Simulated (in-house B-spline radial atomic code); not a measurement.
# Ra⁸⁵⁺: RPA and G0W0 on different mean-field starts

G0W0 and RPA are one-shot methods. How much does the choice of start matter for Ra⁸⁵⁺?

Program: an in-house B-spline radial atomic code, version 1. Level of theory: RPA, second order, AC-SOSEX and G0W0 (contour deformation) on a scalar-relativistic mean field, all electrons; no spin-orbit coupling, Breit or QED terms, no two-electron picture change. These are calculated values, not measurements, unless marked.

### 1 The atom as given

- element: radium (Z = 88)
- charge: +85
- electrons: 3
- configuration: [He] 2s1
- next ion, run as well: 1s2
- Hamiltonian: scalar-relativistic (spin-free one-electron X2C), finite nucleus
- starts: Hartree-Fock, PBE, ωB97X, PBEsol, CAM-B3LYP

Outer shells as boxes (Hund's rule):

Ra85+
```
[He] core
2s [↑ ]
```

### 2 The run with the Hartree-Fock start

Settings of the run:

```ini
Z = 88
electrons = 3.0
configuration = [He] 2s1
hamiltonian = x2c
method = hf
lmax = 9
rms_radius = 5.7211
spin_polarised = True
box_radius = 1.42
intervals = 58
```

On the command line:

```bash
> python run_gw.py task.json out
```

task.json lists these runs, among others, and the program works through them in turn.

From the run's result record (rounded, not every field):

```text
{
  "status": "converged",
  "energies [hartree]": {
    "mean_field": -9771.162432,
    "exx_total": -9771.162432,
    "exchange": -83.10904806,
    "rpa": -0.27278123,
    "rpa_summed": -0.27242851,
    "direct_second_order": -0.27541752,
    "second_order_exchange": 0.17013043,
    "sosex": 0.1680021
  },
  "rpa_by_multipole [hartree]": [-0.0896916, -0.154115, -0.0181565, -0.00556121, -0.00234086, -0.00118021, -0.000647641, -0.000379446, -0.000225321, -0.000130563],
  "polarisability [bohr^3: independent particles, RPA]": [1.81808e-05, 1.7289e-05],
  "gap [hartree]": 111.6906,
  "levels [hartree]": [
    {"name": "2s up", "occ": 1, "e": -1085.168, "sx": -19.45489, "vxc": -19.45489, "sc": -0.1327985, "z": 0.9994545, "qp": -1085.301, "tail": -0.0001386202},
    {"name": "1s down", "occ": 1, "e": -4283.641, "sx": -71.51867, "vxc": -71.51867, "sc": 0.1607136, "z": 0.9997764, "qp": -4283.481, "tail": -0.0002984631},
    {"name": "1s up", "occ": 1, "e": -4287.327, "sx": -75.24454, "vxc": -75.24454, "sc": 0.9914311, "z": 0.9557209, "qp": -4286.336, "tail": -0.0002772089},
    {"name": "2s down", "occ": 0, "e": -1069.376, "sx": -3.625923, "vxc": -3.625923, "sc": -0.1769282, "z": 0.9993938, "qp": -1069.553, "tail": -0.000138335}
  ],
  "ion_energies [hartree]": {
    "mean_field": -8685.995953,
    "exx_total": -8685.995953,
    "exchange": -71.57977206,
    "rpa": -0.18760197,
    "rpa_summed": -0.18733225,
    "direct_second_order": -0.18841026,
    "second_order_exchange": 0.094205033,
    "sosex": 0.093801974
  }
}
```

Wall time 1.6 s (1 thread, shared host).

In the record, exx_total is the Hartree-Fock functional on the start's orbitals, rpa_summed the RPA energy up to lmax and rpa the same with the tail beyond it, gap the smallest same-spin excitation energy of the start. For a level, e is the start's value, sx and sc the exchange and correlation self-energies, vxc the start's own term, z the quasi-particle weight, and qp = e + sx − vxc + sc + tail. Deeper levels of weight under 0.85 meet poles of the self-energy and are not shown.

Highest level 2s↑: -29528.94 eV in the start, -29532.56 eV after G0W0, weight 1.00.

The largest part of the RPA energy comes from multipole 1 (57 % of the sum).

### 3 The run with the PBE start

Changes to the settings of step 2:

```diff
@@ -4,3 +4,3 @@
 hamiltonian = x2c
-method = hf
+method = pbe,pbe
 lmax = 9
```

Results of the run:

```text
{
  "status": "converged",
  "energies [hartree]": {
    "mean_field": -9773.127033,
    "exx_total": -9771.150014,
    "exchange": -83.11041013,
    "rpa": -0.28192862,
    "rpa_summed": -0.28157591,
    "direct_second_order": -0.28503415,
    "second_order_exchange": 0.17889566,
    "sosex": 0.17631457
  },
  "rpa_by_multipole [hartree]": [-0.0906949, -0.162154, -0.0182429, -0.00557493, -0.00234433, -0.00118132, -0.00064799, -0.000379545, -0.000225336, -0.000130562],
  "polarisability [bohr^3: independent particles, RPA]": [2.03627e-05, 1.92368e-05],
  "gap [hartree]": 98.6231,
  "levels [hartree]": [
    {"name": "2s up", "occ": 1, "e": -1079.37, "sx": -19.4956, "vxc": -13.69643, "sc": -0.1433722, "z": 0.9993509, "qp": -1085.312, "tail": -0.0001390165},
    {"name": "1s down", "occ": 1, "e": -4258.313, "sx": -71.51872, "vxc": -46.20308, "sc": 0.1702543, "z": 0.9997564, "qp": -4283.458, "tail": -0.0003001703},
    {"name": "1s up", "occ": 1, "e": -4259.919, "sx": -75.2065, "vxc": -47.814, "sc": -0.3865881, "z": 0.9709268, "qp": -4287.698, "tail": -0.0002953106},
    {"name": "2s down", "occ": 0, "e": -1074.622, "sx": -3.683953, "vxc": -8.955536, "sc": -0.1899383, "z": 0.9992757, "qp": -1069.54, "tail": -0.0001390515}
  ],
  "ion_energies [hartree]": {
    "mean_field": -8687.536326,
    "exx_total": -8685.985292,
    "exchange": -71.5799171,
    "rpa": -0.18908124,
    "rpa_summed": -0.18881166,
    "direct_second_order": -0.18990522,
    "second_order_exchange": 0.094952177,
    "sosex": 0.094541942
  }
}
```

Wall time 1.6 s (1 thread, shared host).

The 2s↑ level moves from -29371.15 to -29532.85 eV (weight 1.00).

### 4 The run with the ωB97X start

Changes to the settings of step 3:

```diff
@@ -4,3 +4,3 @@
 hamiltonian = x2c
-method = pbe,pbe
+method = wb97x
 lmax = 9
```

Results of the run:

```text
{
  "status": "converged",
  "energies [hartree]": {
    "mean_field": -9776.110085,
    "exx_total": -9771.148732,
    "exchange": -83.1349047,
    "rpa": -0.27999492,
    "rpa_summed": -0.2796421,
    "direct_second_order": -0.28299125,
    "second_order_exchange": 0.17700186,
    "sosex": 0.17452643
  },
  "rpa_by_multipole [hartree]": [-0.0904875, -0.160435, -0.0182345, -0.00557463, -0.0023446, -0.00118157, -0.000648161, -0.000379659, -0.000225407, -0.000130601],
  "polarisability [bohr^3: independent particles, RPA]": [1.98399e-05, 1.87707e-05],
  "gap [hartree]": 101.3915,
  "levels [hartree]": [
    {"name": "2s up", "occ": 1, "e": -1080.625, "sx": -19.4923, "vxc": -14.95214, "sc": -0.1412192, "z": 0.9993744, "qp": -1085.307, "tail": -0.0001390271},
    {"name": "1s down", "occ": 1, "e": -4263.114, "sx": -71.54686, "vxc": -51.04143, "sc": 0.1678199, "z": 0.9997616, "qp": -4283.451, "tail": -0.0002998454},
    {"name": "1s up", "occ": 1, "e": -4264.459, "sx": -75.23065, "vxc": -52.39252, "sc": -0.6206503, "z": 0.9464018, "qp": -4287.918, "tail": -0.0003861708},
    {"name": "2s down", "occ": 0, "e": -1074.572, "sx": -3.650437, "vxc": -8.867793, "sc": -0.186939, "z": 0.9993027, "qp": -1069.542, "tail": -0.0001389261}
  ],
  "ion_energies [hartree]": {
    "mean_field": -8691.293519,
    "exx_total": -8685.984049,
    "exchange": -71.60815565,
    "rpa": -0.1888349,
    "rpa_summed": -0.18856517,
    "direct_second_order": -0.18965554,
    "second_order_exchange": 0.094827343,
    "sosex": 0.094418783
  }
}
```

Wall time 1.9 s (1 thread, shared host).

Highest level 2s↑: -29405.31 eV in the start, -29532.70 eV after G0W0, weight 1.00.

### 5 The run with the PBEsol start

Changes to the settings of step 4:

```diff
@@ -4,3 +4,3 @@
 hamiltonian = x2c
-method = wb97x
+method = pbesol
 lmax = 9
```

Results of the run:

```text
{
  "status": "converged",
  "energies [hartree]": {
    "mean_field": -9768.95069,
    "exx_total": -9771.153221,
    "exchange": -83.08243088,
    "rpa": -0.2818696,
    "rpa_summed": -0.28151682,
    "direct_second_order": -0.2849768,
    "second_order_exchange": 0.17888232,
    "sosex": 0.17629929
  },
  "rpa_by_multipole [hartree]": [-0.0906202, -0.162172, -0.0182414, -0.00557434, -0.00234405, -0.00118118, -0.000647942, -0.000379538, -0.000225352, -0.000130587],
  "polarisability [bohr^3: independent particles, RPA]": [2.03867e-05, 1.92588e-05],
  "gap [hartree]": 98.54187,
  "levels [hartree]": [
    {"name": "2s up", "occ": 1, "e": -1078.991, "sx": -19.48942, "vxc": -13.3084, "sc": -0.1431823, "z": 0.9993524, "qp": -1085.315, "tail": -0.0001390272},
    {"name": "1s down", "occ": 1, "e": -4256.625, "sx": -71.49501, "vxc": -44.47249, "sc": 0.1704904, "z": 0.9997557, "qp": -4283.478, "tail": -0.0003002434},
    {"name": "1s up", "occ": 1, "e": -4258.211, "sx": -75.18044, "vxc": -46.06274, "sc": -0.342583, "z": 0.9746839, "qp": -4287.671, "tail": -0.0002945804},
    {"name": "2s down", "occ": 0, "e": -1074.123, "sx": -3.67938, "vxc": -8.44363, "sc": -0.1895432, "z": 0.9992787, "qp": -1069.549, "tail": -0.0001390351}
  ],
  "ion_energies [hartree]": {
    "mean_field": -8683.855128,
    "exx_total": -8685.988375,
    "exchange": -71.55621246,
    "rpa": -0.18900047,
    "rpa_summed": -0.18873083,
    "direct_second_order": -0.18982388,
    "second_order_exchange": 0.09491151,
    "sosex": 0.094501557
  }
}
```

Wall time 1.6 s (1 thread, shared host).

The 2s↑ level moves from -29360.84 to -29532.93 eV (weight 1.00).

### 6 The run with the CAM-B3LYP start

Changes to the settings of step 5:

```diff
@@ -4,3 +4,3 @@
 hamiltonian = x2c
-method = pbesol
+method = camb3lyp
 lmax = 9
```

Results of the run:

```text
{
  "status": "converged",
  "energies [hartree]": {
    "mean_field": -9773.406766,
    "exx_total": -9771.154436,
    "exchange": -83.11483033,
    "rpa": -0.27992019,
    "rpa_summed": -0.27956746,
    "direct_second_order": -0.28291556,
    "second_order_exchange": 0.1769424,
    "sosex": 0.174468
  },
  "rpa_by_multipole [hartree]": [-0.0904952, -0.160365, -0.0182267, -0.00557254, -0.00234378, -0.00118118, -0.000647958, -0.000379546, -0.000225344, -0.000130567],
  "polarisability [bohr^3: independent particles, RPA]": [1.98613e-05, 1.87911e-05],
  "gap [hartree]": 101.3236,
  "levels [hartree]": [
    {"name": "2s up", "occ": 1, "e": -1080.632, "sx": -19.48901, "vxc": -14.95306, "sc": -0.1411009, "z": 0.9993743, "qp": -1085.31, "tail": -0.0001389421},
    {"name": "1s down", "occ": 1, "e": -4263.501, "sx": -71.523, "vxc": -51.39484, "sc": 0.1681799, "z": 0.9997609, "qp": -4283.461, "tail": -0.0002997876},
    {"name": "1s up", "occ": 1, "e": -4265.447, "sx": -75.21765, "vxc": -53.3528, "sc": -0.7039044, "z": 0.9364239, "qp": -4288.017, "tail": -0.0005612386},
    {"name": "2s down", "occ": 0, "e": -1073.597, "sx": -3.666978, "vxc": -7.902673, "sc": -0.1869101, "z": 0.9993035, "qp": -1069.549, "tail": -0.0001388228}
  ],
  "ion_energies [hartree]": {
    "mean_field": -8687.901414,
    "exx_total": -8685.989171,
    "exchange": -71.58459535,
    "rpa": -0.18879482,
    "rpa_summed": -0.18852519,
    "direct_second_order": -0.18961563,
    "second_order_exchange": 0.094807388,
    "sosex": 0.094398745
  }
}
```

Wall time 1.8 s (1 thread, shared host).

Highest level 2s↑: -29405.51 eV in the start, -29532.78 eV after G0W0, weight 1.00.

### 7 Comparison

```csv
start,level,mean field (eV),G0W0 (eV),weight,RPA (hartree),RPA+SOSEX (hartree),"α, direct RPA (bohr³)",time,miss (eV)
Hartree-Fock,2s↑,-29528.94,-29532.56,0.999,-0.27278,-0.10478,1.729e-05,1.6 s,+52.8
PBE,2s↑,-29371.15,-29532.85,0.999,-0.28193,-0.10561,1.924e-05,1.6 s,+53.1
ωB97X,2s↑,-29405.31,-29532.70,0.999,-0.27999,-0.10547,1.877e-05,1.9 s,+52.9
PBEsol,2s↑,-29360.84,-29532.93,0.999,-0.28187,-0.10557,1.926e-05,1.6 s,+53.1
CAM-B3LYP,2s↑,-29405.51,-29532.78,0.999,-0.27992,-0.10545,1.879e-05,1.8 s,+53.0
```

The miss is the G0W0 removal energy (the level with its sign changed) less the tabulated theoretical ionisation energy, 29480 eV. Times are single runs on a shared host.

Removal energy from total energies of the two species (eV):

```csv
start,mean field,HF functional,RPA,RPA+SOSEX,second order
Hartree-Fock,29528.9,29528.9,29531.2,29529.2,29529.2
PBE,29540.4,29528.8,29531.4,29529.1,29529.1
ωB97X,29519.4,29528.8,29531.3,29529.1,29529.1
PBEsol,29527.0,29528.8,29531.4,29529.1,29529.1
CAM-B3LYP,29538.1,29528.9,29531.3,29529.2,29529.2
```

### 8 Outcome

```
                                          quantity                                                         value
   highest level, mean field (range over the runs)                                     -29528.94 to -29360.84 eV
         highest level, G0W0 (range over the runs)                                     -29532.93 to -29532.56 eV
                            RPA correlation energy                                    -0.2819 to -0.2728 hartree
                                         RPA+SOSEX                                    -0.1056 to -0.1048 hartree
tabulated theoretical ionisation energy (2s shell)  29480 eV (NIST Atomic Spectra Database, ionization energies)
               G0W0 removal energy less that value                                             +52.8 to +53.1 eV
```

**Reading.** Across the starts the mean-field level varies by 168 eV and the G0W0 level by 0.37 eV (0.22 % as much). Starts without exact exchange bind the level too weakly, through self-interaction, and G0W0 pulls it down by 162 to 172 eV. The RPA energy is largest in size on PBE and smallest on Hartree-Fock, 3.2 % apart. All runs miss the tabulated theoretical ionisation energy, 29480 eV, by about +53.0 eV (+0.18 %), far more than they differ among themselves. QED terms are left out, and with more than one electron Breit and picture-change terms too; in so highly charged an ion they add to the miss. Read as a removal energy, the bare PBE level is off by -109 eV (-0.37 %) and the nearest bare level, Hartree-Fock's, by +49.1 eV. As differences of total energies the mean miss over the starts is 51 eV for mean field, 52 eV for RPA, 49 eV for RPA+SOSEX.
